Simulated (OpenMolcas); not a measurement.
# CuF (fluorocopper), step by step

Wanted: a series of 8 runs (HF/def2-TZVPP, CASSCF(6,5)/def2-TZVPP, CASPT2(6,5)/def2-TZVPP, CASPT2[IPEA 0](6,5)/def2-TZVPP, SC-NEVPT2(6,5)/def2-TZVPP, PC-NEVPT2(6,5)/def2-TZVPP, MC-PDFT[tPBE](6,5)/def2-TZVPP, MC-PDFT[ftPBE](6,5)/def2-TZVPP) of CuF (fluorocopper). 

The results are computed with OpenMolcas 26.06.

### 1 The molecule

The species is CuF (2 atoms), meant as a singlet with charge 0. As SMILES, `[F][Cu]`. The F1–Cu2 distance was set to 2.647 Å, away from the relaxed value.

Bond lengths: F1–Cu2 2.647 Å.

### 2 A single-point energy at HF/def2-TZVPP (run 1)

Contents of step1.input:

```
>>> EXPORT MOLCAS_PRINT=2

&GATEWAY
  BasLib=$CurrDir
  Coord
  2
  bohr
  F      2.83834596    -1.01642510     1.42512562
  Cu    -1.41920322     0.50822294    -0.71257793
  Basis=def2-TZVPP
  Group=NoSym

&SEWARD

&SCF
  PrOrbitals=0
```

The basis set def2-TZVPP is read from a file made from the Basis Set Exchange's data (not shown).

Started as:

```
$ export MOLCAS_MEM=1860
$ pymolcas step1.input > step1.log
```

Output:

```text
--- Start Module: gateway ---
[...]
--- Stop Module: gateway /rc=_RC_ALL_IS_WELL_ ---
--- Start Module: seward ---
[...]
      Basis functions           95
--- Stop Module: seward /rc=_RC_ALL_IS_WELL_ ---
[...]
--- Start Module: scf ---
[...]
       Convergence after  12 Iterations
[...]
::    Total SCF energy                              -1738.3512345832
[...]
      Total spin, S                                     0.0000000000
[...]
      Total electronic charge=   38.000000
      Total            charge=   -0.000000
[...]
      Dipole Moment (debye):
      Origin of the operator (angstrom)=   -0.2286    0.0818   -0.1148
                   X= -9.2260E+00               Y=  3.3039E+00               Z= -4.6324E+00           Total=  1.0839E+01
      Quadrupole Moment (debye*angstrom):
[...]
--- Stop Module: scf /rc=_RC_ALL_IS_WELL_ ---
[...]
```

Wall time 6.9 s (1 thread of Arm Neoverse V1, shared host); peak memory 0.52 GiB.

### 3 A single-point energy at CASSCF(6,5)/def2-TZVPP (run 2)

Contents of step2.input:

```
&GATEWAY
  BASLIB=$CurrDir
  COORD
  2
  bohr
  F      2.83834596    -1.01642510     1.42512562
  Cu    -1.41920322     0.50822294    -0.71257793
  BASIS=def2-TZVPP
  GROUP=NoSym

&SEWARD

&RASSCF
  FILEORB=$CurrDir/step1.ScfOrb
  SPIN=1
  NACTEL=6 0 0
  INACTIVE=16
  RAS2=5
  ORBLISTING=Nothing
  ORBAPPEAR=Compact
```

The basis set def2-TZVPP is read from a file made from the Basis Set Exchange's data (not shown).

Started as:

```
$ export MOLCAS_MEM=1860
$ pymolcas step2.input > step2.log
```

Output:

```text
--- Start Module: gateway ---
[...]
--- Stop Module: gateway /rc=_RC_ALL_IS_WELL_ ---
--- Start Module: seward ---
[...]
      Basis functions           95
--- Stop Module: seward /rc=_RC_ALL_IS_WELL_ ---
[...]
--- Start Module: rasscf ---
[...]
      Number of active orbitals                  5
[...]
      Spin quantum number                      0.0
[...]
      Active orbitals                            5
[...]
      Number of CSFs                            50
[...]
      Number of root(s) required                 1
[...]
      Convergence after 36 iterations
[...]
      printout of CI-coefficients larger than  0.05 for root  1
      energy=   -1738.411423
      conf/sym  11111     Coeff  Weight
             1  22200  -0.98668 0.97353
             3  22020   0.10540 0.01111
            10  2udud  -0.06883 0.00474
            11  2uudd  -0.07571 0.00573
            26  20202   0.06475 0.00419
      Natural orbitals and occupation numbers for root  1
      sym 1:   1.999584   1.980340   1.966639   0.033749   0.019688
      ************************************************************************************************************************
      *                                                    Final results                                                     *
[...]
::    RASSCF root number  1 Total energy:  -1738.41142319
[...]
      Total electronic charge=   38.000000
      Total            charge=   -0.000000
[...]
      Dipole Moment (debye):
      Origin of the operator (angstrom)=   -0.2286    0.0818   -0.1148
                   X= -8.5207E+00               Y=  3.0513E+00               Z= -4.2782E+00           Total=  1.0011E+01
      Quadrupole Moment (debye*angstrom):
[...]
--- Stop Module: rasscf /rc=_RC_ALL_IS_WELL_ ---
[...]
```

Run time: 19 s. Hardware: 1 thread of Arm Neoverse V1, shared host; peak memory 0.52 GiB.


### 4 The energy at MC-PDFT[ftPBE](6,5)/def2-TZVPP (run 8)

Contents of step8.input:

```
>>> EXPORT MOLCAS_PRINT=2

&GATEWAY
  BasLib
  $CurrDir
  Coord
  2
  bohr
  F      2.83834596    -1.01642510     1.42512562
  Cu    -1.41920322     0.50822294    -0.71257793
  Basis
  def2-TZVPP
  Group
  NoSym

&SEWARD

&RASSCF
  FileOrb
  $CurrDir/step2.RasOrb
  Spin
  1
  Nactel
  6 0 0
  Inactive
  16
  Ras2
  5
  OrbListing
  Nothing
  OrbAppear
  Compact

&MCPDFT
  KSDFT
  FT:PBE
```

The basis set def2-TZVPP is read from a file made from the Basis Set Exchange's data (not shown).

Started as:

```
$ export MOLCAS_MEM=1860
$ pymolcas step8.input > step8.log
```

Output:

```text
--- Start Module: gateway ---
[...]
--- Stop Module: gateway /rc=_RC_ALL_IS_WELL_ ---
[...]
      Basis functions           95
[...]
--- Start Module: rasscf ---
[...]
      Number of active orbitals                  5
[...]
      Spin quantum number                      0.0
[...]
      Active orbitals                            5
[...]
      Number of CSFs                            50
[...]
      Number of root(s) required                 1
[...]
      Convergence after  4 iterations
[...]
      printout of CI-coefficients larger than  0.05 for root  1
      energy=   -1738.411423
      conf/sym  11111     Coeff  Weight
             1  22200  -0.98668 0.97353
             3  22020   0.10541 0.01111
            10  2udud  -0.06883 0.00474
            11  2uudd  -0.07571 0.00573
            26  20202   0.06476 0.00419
      Natural orbitals and occupation numbers for root  1
      sym 1:   1.999584   1.980340   1.966638   0.033750   0.019689
      ************************************************************************************************************************
      *                                                    Final results                                                     *
[...]
::    RASSCF root number  1 Total energy:  -1738.41142319
[...]
      Total electronic charge=   38.000000
      Total            charge=   -0.000000
[...]
      Dipole Moment (debye):
      Origin of the operator (angstrom)=   -0.2286    0.0818   -0.1148
                   X= -8.5206E+00               Y=  3.0513E+00               Z= -4.2782E+00           Total=  1.0011E+01
      Quadrupole Moment (debye*angstrom):
[...]
--- Stop Module: rasscf /rc=_RC_ALL_IS_WELL_ ---
[...]
--- Start Module: mcpdft ---
[...]
::    MCPDFT root number  1 Total energy:  -1740.18407903
--- Stop Module: mcpdft /rc=_RC_ALL_IS_WELL_ ---
[...]
```

It took 7.2 s on 1 thread of Arm Neoverse V1, shared host; peak memory 0.52 GiB.

### 5 The series

| run | level | active rule | inactive | energy (Eh) | dipole moment (D) of the reference | wall time |
| --- | --- | --- | --- | --- | --- | --- |
| 1 | HF/def2-TZVPP | – | – | -1738.351235 | 10.84 | 6.9 s |
| 2 | CASSCF(6,5)/def2-TZVPP | frontier window | 16 | – | – | 19 s |
| 3 | CASPT2(6,5)/def2-TZVPP | frontier window | 16 | – | – | 9.3 s |
| 4 | CASPT2[IPEA 0](6,5)/def2-TZVPP | frontier window | 16 | – | – | 9.3 s |
| 5 | SC-NEVPT2(6,5)/def2-TZVPP | frontier window | 16 | – | – | 7.5 s |
| 6 | PC-NEVPT2(6,5)/def2-TZVPP | frontier window | 16 | – | – | 7.5 s |
| 7 | MC-PDFT[tPBE](6,5)/def2-TZVPP | frontier window | 16 | – | – | 7.2 s |
| 8 | MC-PDFT[ftPBE](6,5)/def2-TZVPP | frontier window | 16 | – | – | 7.2 s |

### 6 What came out

| quantity | value |
| --- | --- |
| run 1, HF/def2-TZVPP: total energy | -1738.35123 Eh |
| run 1, HF/def2-TZVPP: dipole moment | 10.84 D |
| run 1, HF/def2-TZVPP: HOMO energy | -10.47 eV |
| run 1, HF/def2-TZVPP: LUMO energy | -1.29 eV |
| run 1, HF/def2-TZVPP: HOMO–LUMO gap | 9.18 eV |

All runs together took 74 s, the longest 19 s. 7 of the 8 runs ended normally but are set aside, since settings or state are in doubt.
